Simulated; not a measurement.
# Ta2W3: a trial structure relaxed, part 2 of 3

The task: take a trial cell of Ta2W3 to zero force and stress.

DFT PBE, scalar-relativistic, plane waves, PAW. The steps go on from the part before.

## Step 3: Rough relaxation on the coarse mesh

input.yaml, as its differences from that of step 2:

```diff
@@ -24 +24,6 @@
   eigenvalues: true
+relax:
+  adjacent_minimum: "off"
+  f_tol: 0.04
+  max_steps: 70
+  cell: { stress_tol: 0.4 }
```

The run is started by

```
> dft run input.yaml --threads 1 --pin off --max-ram 2560MiB --backend cpu --events-out ev --progress --plain --runs-dir out
```

What it wrote:

```text
Warning: RAYON_NUM_THREADS=1 ignored (pool sized by the plan → 1); use --threads N
Engine: dft, x86_64-unknown-linux-gnu
Pseudopotentials: kind: paw
Pseudopotential: Ta, paw, valence charge 13, recommended cutoff 420 eV (normal), Ta.paw
Pseudopotential: W, paw, valence charge 14, recommended cutoff 420 eV (normal), W.paw
Functional definition: PBE
  parameter kappa = 0.804
  parameter beta = 0.06672455060314922
  exchange = pbe_x(kappa = kappa, mu = beta*pi^2/3)
  correlation = pbe_c(beta = beta)
Crystal: 5 atoms, lattice volume = 84.064 Å³
Basis set: ecut = 420 eV, 1647 PW (Γ), exchange–correlation on 60×60×60 points (8 copies of the dense FFT grid, shifted against one another)
Bands: 41, of which v1, the nominal top of the filled ones, is band 34 counted from 1 (33 counted from 0)
Symmetry: 48 space group operations
Space group: Pm-3m (ITA 221), of the structure as read, at distance tolerance 4.4e-5 Å
k-points: 10 of 64
Non-local potential: Ta, projectors of the file, l = 0: 3, l = 1: 2, l = 2: 2, l = 3: 1
Non-local potential: W, projectors of the file, l = 0: 3, l = 1: 2, l = 2: 2, l = 3: 1
PAW form: soft (Blöchl's): semilocal exchange-correlation on the pseudo side does not see the compensation charge
PAW one-centre angular grid: Ta, 590 points (default); XC on 64 Gauss nodes
PAW one-centre angular grid: W, 590 points (default); XC on 64 Gauss nodes
Initial density: superposition of atomic densities (neutral atoms: chi_scale 0, normalization atom), corrected by the library's trained network
Initial wavefunctions: pseudopotential atomic-orbital guess
Functional: x = pbe(κ = 0.804, μ = 0.2195149727645171), c = pbe(β = 0.06672455060314922)
SCF iter   1: F=—  HF=-51005.145168 eV  |F-HF|=—  |Δ(HF+E_count)|=         —  Δρ=1.87e-2  dr2=4.55e-1  ethr=1.77e-3  ⟨swp⟩=5.0  Hψ=1564  notcnv=0
preconditioner: auto → Kerker (q_TF=auto, 2.634 Å⁻¹)  [metal: Δε(μ)=0.100 eV  Ē_g=4.904 eV  σ=0.100 eV  W_gap=0.44  n_scr=26 (ndim 8)  ℏωp=21.4 eV  f_vac=0.000  D(μ)=1.80/eV (n_scr^D=6)]
SCF iter   2: F=—  HF=-51005.053388 eV  |F-HF|=—  |Δ(HF+E_count)|=   9.18e-2  Δρ=9.62e-3  dr2=1.22e-1  ethr=6.68e-4  ⟨swp⟩=1.8  Hψ=523  notcnv=0  defer=7
preconditioner: auto → Resta (q_TF=auto, 2.634 Å⁻¹)  ε∞=19.8  [insulator: Δε(μ)=0.141 eV  Ē_g=4.941 eV  σ=0.100 eV  W_gap=0.58  n_scr=26 (ndim 8)  ℏωp=21.4 eV  f_vac=0.000  D(μ)=1.47/eV (n_scr^D=6)  ε∞_Penn≈19.8]
SCF iter   3: F=—  HF=-51005.021251 eV  |F-HF|=—  |Δ(HF+E_count)|=   3.21e-2  Δρ=1.25e-3  dr2=2.35e-3  ethr=1.79e-4  ⟨swp⟩=2.0  Hψ=535  notcnv=0  defer=7
SCF iter   4: F=—  HF=-51005.020983 eV  |F-HF|=—  |Δ(HF+E_count)|=   2.67e-4  Δρ=2.09e-4  dr2=4.25e-5  ethr=3.46e-6  ⟨swp⟩=2.0  Hψ=544  notcnv=0  defer=8
SCF iter   5: F=—  HF=-51005.020967 eV  |F-HF|=—  |Δ(HF+E_count)|=   1.64e-5  Δρ=6.03e-5  dr2=3.64e-6  ethr=6.25e-8  ⟨swp⟩=2.0  Hψ=526  notcnv=0  defer=12
SCF iter   6: F=—  HF=-51005.020966 eV  |F-HF|=—  |Δ(HF+E_count)|=   6.30e-7  Δρ=1.19e-5  dr2=1.26e-7  ethr=5.35e-9  ⟨swp⟩=2.0  Hψ=484  notcnv=0  defer=12
SCF iter   7: F=-51005.020966 eV  HF=-51005.020966 eV  |F-HF|=3.71e-10  |Δ(HF+E_count)|=   1.96e-8  Δρ=2.14e-6  dr2=1.87e-9  ethr=1.47e-10  ⟨swp⟩=9.5  Hψ=1521  notcnv=0
SCF 1 converged in 7 iterations: F = -51005.020966 eV  dr2 = 1.87e-9
relax step   1: F+E_penalty+E_count = -51005.02096644 eV  Δ(F+E_penalty+E_count) = +0.000e0 eV  max|allowed force component| = 2.491e-28 eV/Å  Δτ_max = 0.0000 Å  P = +53.981 GPa  Ω = 84.064 Å³  (7 SCF iters, dr2 threshold 1.00e-7 eV, accepted)
Crystal: 5 atoms, lattice volume = 96.967 Å³
Basis set: ecut = 420 eV, 1863 PW (Γ), exchange–correlation on 60×60×60 points (8 copies of the dense FFT grid, shifted against one another)
Initial density: handed on by an earlier stage of this run
Initial wavefunctions: those handed on with the density
iter 1 solved again at ethr=1.39e-3 eV; its pass at ethr=3.10e-3 eV (dr2=9.43e-1 eV) is discarded
SCF iter   1: F=—  HF=-51007.658932 eV  |F-HF|=—  |Δ(HF+E_count)|=         —  Δρ=1.62e-2  dr2=9.40e-1  ethr=1.39e-3  ⟨swp⟩=1.0  Hψ=2244  notcnv=0
preconditioner: auto → Kerker (q_TF=auto, 2.572 Å⁻¹)  [metal: Δε(μ)=0.072 eV  Ē_g=4.189 eV  σ=0.100 eV  W_gap=0.38  n_scr=26 (ndim 8)  ℏωp=20.0 eV  f_vac=0.000  D(μ)=3.11/eV (n_scr^D=26)]
SCF iter   2: F=—  HF=-51007.539366 eV  |F-HF|=—  |Δ(HF+E_count)|=   1.20e-1  Δρ=8.64e-3  dr2=2.68e-1  ethr=1.38e-3  ⟨swp⟩=2.0  Hψ=521  notcnv=0
SCF iter   3: F=—  HF=-51007.489869 eV  |F-HF|=—  |Δ(HF+E_count)|=   4.95e-2  Δρ=1.31e-3  dr2=3.71e-3  ethr=3.94e-4  ⟨swp⟩=2.3  Hψ=575  notcnv=0
SCF iter   4: F=—  HF=-51007.489165 eV  |F-HF|=—  |Δ(HF+E_count)|=   7.03e-4  Δρ=3.75e-4  dr2=1.89e-4  ethr=5.46e-6  ⟨swp⟩=2.2  Hψ=586  notcnv=0
SCF iter   5: F=—  HF=-51007.489098 eV  |F-HF|=—  |Δ(HF+E_count)|=   6.66e-5  Δρ=9.06e-5  dr2=1.00e-5  ethr=2.78e-7  ⟨swp⟩=2.0  Hψ=497  notcnv=0
SCF iter   6: F=-51007.489097 eV  HF=-51007.489097 eV  |F-HF|=3.44e-8  |Δ(HF+E_count)|=   1.17e-6  Δρ=1.70e-5  dr2=2.60e-7  ethr=7.35e-10  ⟨swp⟩=9.7  Hψ=1936  notcnv=0
SCF 2 converged in 6 iterations: F = -51007.489097 eV  dr2 = 2.60e-7
relax step   2: F+E_penalty+E_count = -51007.48909728 eV  Δ(F+E_penalty+E_count) = -2.468e0 eV  max|allowed force component| = 8.499e-29 eV/Å  Δτ_max = 0.0000 Å  P = +12.648 GPa  Ω = 96.967 Å³  energy of the carried Pulay correction = -5.999e-3 eV  (6 SCF iters, dr2 threshold 5.00e-7 eV, accepted)
Crystal: 5 atoms, lattice volume = 101.738 Å³
Basis set: ecut = 420 eV, 1935 PW (Γ), exchange–correlation on 60×60×60 points (8 copies of the dense FFT grid, shifted against one another)
iter 1 solved again at ethr=1.29e-4 eV; its pass at ethr=3.10e-3 eV (dr2=8.77e-2 eV) is discarded
SCF iter   1: F=—  HF=-51007.735616 eV  |F-HF|=—  |Δ(HF+E_count)|=         —  Δρ=4.93e-3  dr2=8.77e-2  ethr=1.29e-4  ⟨swp⟩=1.0  Hψ=1977  notcnv=0
preconditioner: auto → Kerker (q_TF=auto, 2.551 Å⁻¹)  [metal: Δε(μ)=0.096 eV  Ē_g=4.003 eV  σ=0.100 eV  W_gap=0.49  n_scr=26 (ndim 8)  ℏωp=19.5 eV  f_vac=0.000  D(μ)=4.57/eV (n_scr^D=32)]
SCF iter   2: F=—  HF=-51007.724509 eV  |F-HF|=—  |Δ(HF+E_count)|=   1.11e-2  Δρ=2.44e-3  dr2=2.21e-2  ethr=1.29e-4  ⟨swp⟩=2.0  Hψ=473  notcnv=0
SCF iter   3: F=—  HF=-51007.720743 eV  |F-HF|=—  |Δ(HF+E_count)|=   3.77e-3  Δρ=4.18e-4  dr2=3.84e-4  ethr=3.25e-5  ⟨swp⟩=2.1  Hψ=512  notcnv=0
SCF iter   4: F=—  HF=-51007.720698 eV  |F-HF|=—  |Δ(HF+E_count)|=   4.51e-5  Δρ=1.19e-4  dr2=2.06e-5  ethr=5.65e-7  ⟨swp⟩=2.1  Hψ=543  notcnv=0
SCF iter   5: F=—  HF=-51007.720693 eV  |F-HF|=—  |Δ(HF+E_count)|=   4.46e-6  Δρ=2.91e-5  dr2=1.09e-6  ethr=3.04e-8  ⟨swp⟩=2.1  Hψ=530  notcnv=0
SCF iter   6: F=-51007.720693 eV  HF=-51007.720693 eV  |F-HF|=1.82e-9  |Δ(HF+E_count)|=   7.06e-8  Δρ=5.53e-6  dr2=2.79e-8  ethr=7.35e-10  ⟨swp⟩=5.7  Hψ=1528  notcnv=0
SCF 3 converged in 6 iterations: F = -51007.720693 eV  dr2 = 2.79e-8
relax step   3: F+E_penalty+E_count = -51007.72069329 eV  Δ(F+E_penalty+E_count) = -2.316e-1 eV  max|allowed force component| = 6.879e-29 eV/Å  Δτ_max = 0.0000 Å  P = +3.439 GPa  Ω = 101.738 Å³  energy of the carried Pulay correction = -8.008e-3 eV  (6 SCF iters, dr2 threshold 5.00e-7 eV, accepted)
Crystal: 5 atoms, lattice volume = 103.642 Å³
Basis set: ecut = 420 eV, 2007 PW (Γ), exchange–correlation on 60×60×60 points (8 copies of the dense FFT grid, shifted against one another)
iter 1 solved again at ethr=1.91e-5 eV; its pass at ethr=3.10e-3 eV (dr2=1.30e-2 eV) is discarded
SCF iter   1: F=—  HF=-51007.744338 eV  |F-HF|=—  |Δ(HF+E_count)|=         —  Δρ=1.85e-3  dr2=1.25e-2  ethr=1.91e-5  ⟨swp⟩=2.0  Hψ=1793  notcnv=0
preconditioner: auto → Kerker (q_TF=auto, 2.543 Å⁻¹)  [metal: Δε(μ)=0.063 eV  Ē_g=3.930 eV  σ=0.100 eV  W_gap=0.33  n_scr=26 (ndim 8)  ℏωp=19.3 eV  f_vac=0.000  D(μ)=5.42/eV (n_scr^D=56)]
SCF iter   2: F=—  HF=-51007.742773 eV  |F-HF|=—  |Δ(HF+E_count)|=   1.57e-3  Δρ=8.99e-4  dr2=3.02e-3  ethr=1.83e-5  ⟨swp⟩=2.0  Hψ=470  notcnv=0
SCF iter   3: F=—  HF=-51007.742286 eV  |F-HF|=—  |Δ(HF+E_count)|=   4.87e-4  Δρ=1.55e-4  dr2=4.72e-5  ethr=4.45e-6  ⟨swp⟩=2.1  Hψ=510  notcnv=0
SCF iter   4: F=—  HF=-51007.742369 eV  |F-HF|=—  |Δ(HF+E_count)|=   8.27e-5  Δρ=4.25e-5  dr2=2.77e-6  ethr=6.94e-8  ⟨swp⟩=2.1  Hψ=544  notcnv=0
iter 5 did not close the SCF: its close was put off for the readings that it lacked (scf_convergence_deferred on its scf_iter line)
SCF iter   5: F=-51007.742368 eV  HF=-51007.742368 eV  |F-HF|=3.69e-8  |Δ(HF+E_count)|=   5.78e-7  Δρ=1.07e-5  dr2=1.51e-7  ethr=4.07e-9  ⟨swp⟩=2.0  Hψ=506  notcnv=0
SCF iter   6: F=-51007.742368 eV  HF=-51007.742368 eV  |F-HF|=6.62e-10  |Δ(HF+E_count)|=   6.57e-9  Δρ=2.06e-6  dr2=3.39e-9  ethr=2.23e-10  ⟨swp⟩=3.3  Hψ=1371  notcnv=0
SCF 4 converged in 6 iterations: F = -51007.742368 eV  dr2 = 3.39e-9
relax step   4: F+E_penalty+E_count = -51007.74236813 eV  Δ(F+E_penalty+E_count) = -2.167e-2 eV  max|allowed force component| = 6.281e-30 eV/Å  Δτ_max = 0.0000 Å  P = +0.396 GPa  Ω = 103.642 Å³  energy of the carried Pulay correction = -8.782e-3 eV  (6 SCF iters, dr2 threshold 5.00e-7 eV, accepted)
Basis set: ecut = 420 eV, 2007 PW (Γ), exchange–correlation on 64×64×64 points (8 copies of the dense FFT grid, shifted against one another)
Initial wavefunctions: pseudopotential atomic-orbital guess (no wavefunctions were taken with the density)
iter 1 solved again at ethr=9.58e-8 eV; its pass at ethr=3.10e-3 eV (dr2=6.51e-5 eV) is discarded
SCF iter   1: F=—  HF=-51007.751895 eV  |F-HF|=—  |Δ(HF+E_count)|=         —  Δρ=6.14e-4  dr2=2.43e-5  ethr=9.58e-8  ⟨swp⟩=3.1  Hψ=2524  notcnv=0
preconditioner: auto → Kerker (q_TF=auto, 2.543 Å⁻¹)  [metal: Δε(μ)=0.057 eV  Ē_g=3.938 eV  σ=0.100 eV  W_gap=0.30  n_scr=26 (ndim 8)  ℏωp=19.3 eV  f_vac=0.000  D(μ)=5.49/eV (n_scr^D=56)]
SCF iter   2: F=—  HF=-51007.752280 eV  |F-HF|=—  |Δ(HF+E_count)|=   3.85e-4  Δρ=3.16e-4  dr2=6.65e-6  ethr=3.57e-8  ⟨swp⟩=1.0  Hψ=410  notcnv=0
SCF iter   3: F=—  HF=-51007.752437 eV  |F-HF|=—  |Δ(HF+E_count)|=   1.57e-4  Δρ=7.25e-6  dr2=2.09e-8  ethr=9.78e-9  ⟨swp⟩=2.0  Hψ=580  notcnv=0
SCF iter   4: F=—  HF=-51007.752435 eV  |F-HF|=—  |Δ(HF+E_count)|=   2.53e-6  Δρ=2.16e-6  dr2=2.38e-9  ethr=3.07e-11  ⟨swp⟩=2.1  Hψ=552  notcnv=0
iter 5 did not close the SCF: its close was put off for the readings that it lacked (scf_convergence_deferred on its scf_iter line)
SCF iter   5: F=-51007.752435 eV  HF=-51007.752435 eV  |F-HF|=1.31e-10  |Δ(HF+E_count)|=   1.46e-9  Δρ=3.60e-7  dr2=1.95e-10  ethr=3.50e-12  ⟨swp⟩=2.0  Hψ=532  notcnv=0
SCF iter   6: F=-51007.752435 eV  HF=-51007.752435 eV  |F-HF|=0.00e0  |Δ(HF+E_count)|=  2.91e-11  Δρ=8.88e-8  dr2=7.01e-12  ethr=1.00e-12  ⟨swp⟩=2.3  Hψ=1045  notcnv=0
SCF 5 converged in 6 iterations: F = -51007.752435 eV  dr2 = 7.01e-12
relax step   5: F+E_penalty+E_count = -51007.75243490 eV  Δ(F+E_penalty+E_count) = -1.007e-2 eV  max|allowed force component| = 1.933e-30 eV/Å  Δτ_max = 0.0000 Å  P = +0.425 GPa  Ω = 103.642 Å³  stress off target by 4.25e-1 GPa  SCF on the basis re-selected at this cell (its energy is not comparable with the rows above)  (6 SCF iters)
basis re-selected at this cell: Δ(F+E_penalty+E_count) = -1.007e-2 eV, ΔP = +0.030 GPa vs the last step (what re-selecting the basis moved, of the pressure what is left beyond the Pulay correction that the steps carried, after the strain that the cell walked since its last selection, with what the two solves' SCF thresholds leave and, on support functions, any second-order correction that the steps lacked; it is no measure of the basis error at this ecutwfc). The dense FFT grid was sized anew with the basis: this SCF ran on 32×32×32 points, the steps before it on 30×30×30, so part of this shift can come from that change (see relax.cell in the input reference). This SCF's stress stands 4.25e-1 GPa from its target on what of the cell is left free (relax.cell.stress_tol is 4.00e-1 GPa) and its largest allowed force component is 1.93e-30 eV/Å (relax.f_tol is 4.00e-2 eV/Å): not within both, so this SCF does not close the relaxation
Crystal: 5 atoms, lattice volume = 103.923 Å³
iter 1 solved again at ethr=3.85e-7 eV; its pass at ethr=3.10e-3 eV (dr2=2.62e-4 eV) is discarded
SCF iter   1: F=—  HF=-51007.752826 eV  |F-HF|=—  |Δ(HF+E_count)|=         —  Δρ=2.69e-4  dr2=2.58e-4  ethr=3.85e-7  ⟨swp⟩=2.0  Hψ=1752  notcnv=0
preconditioner: auto → Kerker (q_TF=auto, 2.542 Å⁻¹)  [metal: Δε(μ)=0.054 eV  Ē_g=3.925 eV  σ=0.100 eV  W_gap=0.28  n_scr=26 (ndim 8)  ℏωp=19.3 eV  f_vac=0.000  D(μ)=5.63/eV (n_scr^D=56)]
SCF iter   2: F=—  HF=-51007.752735 eV  |F-HF|=—  |Δ(HF+E_count)|=   9.09e-5  Δρ=1.27e-4  dr2=5.87e-5  ethr=3.79e-7  ⟨swp⟩=2.0  Hψ=474  notcnv=0
SCF iter   3: F=—  HF=-51007.752726 eV  |F-HF|=—  |Δ(HF+E_count)|=   9.84e-6  Δρ=2.38e-5  dr2=1.36e-6  ethr=8.64e-8  ⟨swp⟩=2.1  Hψ=500  notcnv=0
iter 4 did not close the SCF: its close was put off for the readings that it lacked (scf_convergence_deferred on its scf_iter line)
SCF iter   4: F=-51007.752725 eV  HF=-51007.752725 eV  |F-HF|=2.74e-8  |Δ(HF+E_count)|=   2.74e-7  Δρ=7.01e-6  dr2=7.31e-8  ethr=2.00e-9  ⟨swp⟩=2.1  Hψ=528  notcnv=0
iter 5 did not close the SCF: its close was put off for the readings that it lacked (scf_convergence_deferred on its scf_iter line)
SCF iter   5: F=-51007.752725 eV  HF=-51007.752725 eV  |F-HF|=1.32e-9  |Δ(HF+E_count)|=   1.63e-8  Δρ=1.82e-6  dr2=4.33e-9  ethr=1.08e-10  ⟨swp⟩=2.0  Hψ=538  notcnv=0
SCF iter   6: F=-51007.752725 eV  HF=-51007.752725 eV  |F-HF|=5.82e-11  |Δ(HF+E_count)|=  2.91e-10  Δρ=3.86e-7  dr2=1.54e-10  ethr=6.37e-12  ⟨swp⟩=1.0  Hψ=979  notcnv=0
SCF 6 converged in 6 iterations: F = -51007.752725 eV  dr2 = 1.54e-10
relax step   6: F+E_penalty+E_count = -51007.75272525 eV  Δ(F+E_penalty+E_count) = -2.903e-4 eV  max|allowed force component| = 2.160e-29 eV/Å  Δτ_max = 0.0000 Å  P = +0.005 GPa  Ω = 103.923 Å³  energy of the carried Pulay correction = -8.591e-5 eV  (6 SCF iters, dr2 threshold 4.52e-7 eV, accepted)
iter 1 solved again at ethr=5.99e-8 eV; its pass at ethr=3.10e-3 eV (dr2=4.08e-5 eV) is discarded
SCF iter   1: F=—  HF=-51007.752973 eV  |F-HF|=—  |Δ(HF+E_count)|=         —  Δρ=1.13e-5  dr2=1.85e-8  ethr=5.99e-8  ⟨swp⟩=3.3  Hψ=2537  notcnv=0
preconditioner: auto → Kerker (q_TF=auto, 2.542 Å⁻¹)  [metal: Δε(μ)=0.054 eV  Ē_g=3.926 eV  σ=0.100 eV  W_gap=0.28  n_scr=26 (ndim 8)  ℏωp=19.3 eV  f_vac=0.000  D(μ)=5.64/eV (n_scr^D=56)]
SCF iter   2: F=—  HF=-51007.752910 eV  |F-HF|=—  |Δ(HF+E_count)|=   6.31e-5  Δρ=5.99e-6  dr2=5.03e-9  ethr=2.72e-11  ⟨swp⟩=3.0  Hψ=868  notcnv=0
iter 3 did not close the SCF: its close was put off for the readings that it lacked (scf_convergence_deferred on its scf_iter line)
SCF iter   3: F=-51007.752910 eV  HF=-51007.752910 eV  |F-HF|=2.91e-11  |Δ(HF+E_count)|=   3.56e-9  Δρ=6.19e-7  dr2=1.92e-10  ethr=7.39e-12  ⟨swp⟩=2.0  Hψ=733  notcnv=0
iter 4 did not close the SCF: its close was put off for the readings that it lacked (scf_convergence_deferred on its scf_iter line)
SCF iter   4: F=-51007.752910 eV  HF=-51007.752910 eV  |F-HF|=2.91e-11  |Δ(HF+E_count)|=  9.46e-11  Δρ=2.35e-7  dr2=3.47e-11  ethr=1.00e-12  ⟨swp⟩=1.0  Hψ=410  notcnv=0
iter 5 did not close the SCF: its close was put off for the readings that it lacked (scf_convergence_deferred on its scf_iter line)
SCF iter   5: F=-51007.752910 eV  HF=-51007.752910 eV  |F-HF|=0.00e0  |Δ(HF+E_count)|=  7.28e-12  Δρ=5.45e-8  dr2=2.84e-12  ethr=1.00e-12  ⟨swp⟩=1.0  Hψ=410  notcnv=0
iter 6 did not close the SCF: its close was put off for the readings that it lacked (scf_convergence_deferred on its scf_iter line)
SCF iter   6: F=-51007.752910 eV  HF=-51007.752910 eV  |F-HF|=7.28e-12  |Δ(HF+E_count)|=  1.46e-11  Δρ=9.36e-9  dr2=1.24e-13  ethr=1.00e-12  ⟨swp⟩=1.0  Hψ=410  notcnv=0
SCF iter   7: F=-51007.752910 eV  HF=-51007.752910 eV  |F-HF|=7.28e-12  |Δ(HF+E_count)|=  2.18e-11  Δρ=2.29e-9  dr2=6.05e-15  ethr=1.00e-12  ⟨swp⟩=1.1  Hψ=877  notcnv=0
SCF 7 converged in 7 iterations: F = -51007.752910 eV  dr2 = 6.05e-15
relax step   7: F+E_penalty+E_count = -51007.75290975 eV  Δ(F+E_penalty+E_count) = -1.845e-4 eV  max|allowed force component| = 7.415e-30 eV/Å  Δτ_max = 0.0000 Å  P = +0.005 GPa  Ω = 103.923 Å³  stress off target by 5.23e-3 GPa  SCF on the basis re-selected at this cell (its energy is not comparable with the rows above)  (7 SCF iters)
basis re-selected at this cell: Δ(F+E_penalty+E_count) = -1.845e-4 eV, ΔP = +0.000 GPa vs the last step (what re-selecting the basis moved, of the pressure what is left beyond the Pulay correction that the steps carried, after the strain that the cell walked since its last selection, with what the two solves' SCF thresholds leave and, on support functions, any second-order correction that the steps lacked; it is no measure of the basis error at this ecutwfc). This SCF's stress stands 5.23e-3 GPa from its target on what of the cell is left free (relax.cell.stress_tol is 4.00e-1 GPa) and its largest allowed force component is 7.42e-30 eV/Å (relax.f_tol is 4.00e-2 eV/Å): within both
SCF converged after 7 iterations
Free energy (F): -51007.752910 eV
Harris-Foulkes:  -51007.752910 eV  (|F-HF|=7.28e-12)
Internal energy: -51007.724720 eV  (E = F + TS)
E sigma→0 (E₀):  -51007.738815 eV
Entropy (-TS):   -0.028190 eV (-5.638 meV/atom)
Fermi energy:    16.135794 eV
--- Per-component energies (eV) ---
  E_band       = -795.340451
  E_kinetic    = 2075.178734
  E_local      = -4385.249116  (includes V_loc(G=0)·N_el)
  E_nonlocal   = 43.159344
  E_hartree    = 1594.882678
  E_xc         = -1229.074678
  E_vxc        = -1113.118254  (∫ρ·V_xc dr)
  E_paw        = -42484.430547  (= ΣΔE_a)
  E_vpaw       = -605.076629  (= ΣTr[D̂ρ^β])
  E_aug_tail   = 0.000115  (compensation charges beyond the density's cutoff)
  E_ewald      = -6622.191250
  E_smearing   = -0.028190  (= −TS)
  E_closure    = 0.000000  (closes the sum)
  Σ components = -51007.752910   (vs F -51007.752910, Δ=0.00e0)
--- Forces (eV/Å), atoms counted from 1 ---
  atom   1  Ta     0.00000000    -0.00000000    -0.00000000
  atom   2  Ta     0.00000000     0.00000000     0.00000000
  atom   3  W     -0.00000000     0.00000000     0.00000000
  atom   4  W     -0.00000000    -0.00000000    -0.00000000
  atom   5  W      0.00000000     0.00000000     0.00000000
  max |Σ_I F_I| component: 5.00e-30 eV/Å
--- Stress (GPa, compression-positive) ---
        0.005233       0.000000       0.000000
        0.000000       0.005233      -0.000000
        0.000000      -0.000000       0.005233
  P = ⅓ Tr σ = 0.0052 GPa (0.052 kbar)
--- Band table (eV; the first three rows and the last of 10) ---
  k-point 0: bands = ["-57.8390", "-57.8126", "-57.8126", "-52.7176", "-50.9053", "-22.9243", "-22.9243", "-22.9243", "-21.9537", "-21.9537", "-21.9537", "-21.9441", "-21.9441", "-21.9441", "-19.0476", "-19.0476", "-19.0476", "-17.1866", "-17.1866", "-17.1866", "8.5293", "10.9939", "10.9939", "10.9939", "11.4731", "11.4731", "12.3064", "13.0353", "13.0353", "15.2102", "15.2102", "15.2102", "17.3489", "17.3489", "17.3489", "18.3552", "18.3552", "18.4708", "18.4708", "18.4708", "18.7629"]
  k-point 1: bands = ["-57.8350", "-57.8142", "-57.8126", "-52.7177", "-50.9103", "-22.9174", "-22.9174", "-22.6984", "-21.9652", "-21.9563", "-21.9563", "-21.9470", "-21.9470", "-21.9449", "-19.0505", "-19.0485", "-19.0485", "-17.5515", "-17.1935", "-17.1935", "9.1058", "11.1021", "11.4855", "11.4855", "11.5603", "11.7396", "13.0735", "13.2635", "13.4119", "14.9137", "15.4602", "15.4602", "15.9130", "15.9130", "16.1860", "17.7908", "17.8958", "18.0813", "18.0813", "18.3780", "18.4724"]
  k-point 2: bands = ["-57.8302", "-57.8168", "-57.8126", "-52.7177", "-50.9153", "-22.9103", "-22.9103", "-22.4265", "-21.9934", "-21.9609", "-21.9609", "-21.9480", "-21.9480", "-21.9456", "-19.0533", "-19.0493", "-19.0493", "-17.9413", "-17.2004", "-17.2004", "9.9924", "11.2135", "11.2234", "11.6348", "12.2486", "12.2486", "13.2405", "14.0413", "14.5375", "14.5375", "14.6180", "15.0421", "16.3166", "16.3166", "16.3437", "16.6667", "16.9419", "16.9419", "17.0996", "18.3882", "18.4740"]
  k-point 9: bands = ["-57.8168", "-57.8168", "-57.8168", "-52.7176", "-50.9356", "-22.4795", "-22.3993", "-22.3993", "-22.0359", "-22.0359", "-22.0359", "-21.8883", "-21.8883", "-21.8883", "-19.0482", "-19.0482", "-19.0482", "-17.9819", "-17.9819", "-17.9819", "12.1835", "12.1835", "12.1835", "12.2882", "14.1802", "14.1802", "14.1802", "15.1898", "15.1898", "15.1898", "15.4748", "15.9840", "15.9840", "16.0056", "16.0056", "16.0056", "17.4983", "17.4983", "18.3594", "18.3594", "18.3594"]
--- Relaxed structure (5 steps of the walk, 5 accepted, 2 SCFs on fresh bases) ---
  F+E_penalty+E_count = -51007.75290975 eV   max|allowed force component| = 7.415e-30 eV/Å   (the final SCF, on the basis selected at the relaxed cell)
  cell:  # Å, volume = 103.9227 Å³
    - [4.701503653929593, 4.3534041451253146e-33, 0.0]
    - [2.8126601896155252e-33, 4.701503653929593, 0.0]
    - [2.5679065925163143e-34, 0.0, 4.701503653929593]
  atoms:
    - { symbol: Ta, position: [6.0378178742240315e-34, -3.9861321888060685e-34, 2.9309795505942293e-35] }
    - { symbol: Ta, position: [0.5, 0.5, 0.5] }
    - { symbol: W, position: [-8.323981923681492e-34, 0.5, 0.5] }
    - { symbol: W, position: [0.5, 2.1689248674386467e-34, 0.5] }
    - { symbol: W, position: [0.5, 0.5, 8.792938651776691e-35] }
```

Run time: 12 s. Hardware: 1 thread of Intel Xeon Platinum 8488C (Sapphire Rapids), shared host; peak memory 0.41 GiB.

The steps of the relaxation:

```csv
step,energy from step 1 (eV/cell),largest force component (eV/Å),pressure (GPa),volume (Å³)
1,0.0000,0.0000,53.98,84.06
2,-2.4681,0.0000,12.65,96.97
3,-2.6997,0.0000,3.44,101.74
4,-2.7214,0.0000,0.40,103.64
5,-2.7315,0.0000,0.43,103.64
6,-2.7318,0.0000,0.00,103.92
7,-2.7319,0.0000,0.01,103.92
```

Step 1 is the start. Steps 5, 7 each repeat the geometry before them on a plane-wave basis chosen anew, so the energy can jump there without any move.

|  | before | after | change |
| --- | --- | --- | --- |
| a (Å) | 4.381 | 4.702 | +7.3 % |
| b (Å) | 4.381 | 4.702 | +7.3 % |
| c (Å) | 4.381 | 4.702 | +7.3 % |
| volume (Å³/atom) | 16.81 | 20.78 | +23.6 % |
| shortest distance (Å) | 2.190 | 2.351 | +7.3 % |
| space group (0.01 Å) | Pm-3m | Pm-3m | same |

Forces and stress were held to the start's 48 operations: a distortion of lower symmetry was not tested.

(Continued in part 3 of 3.)
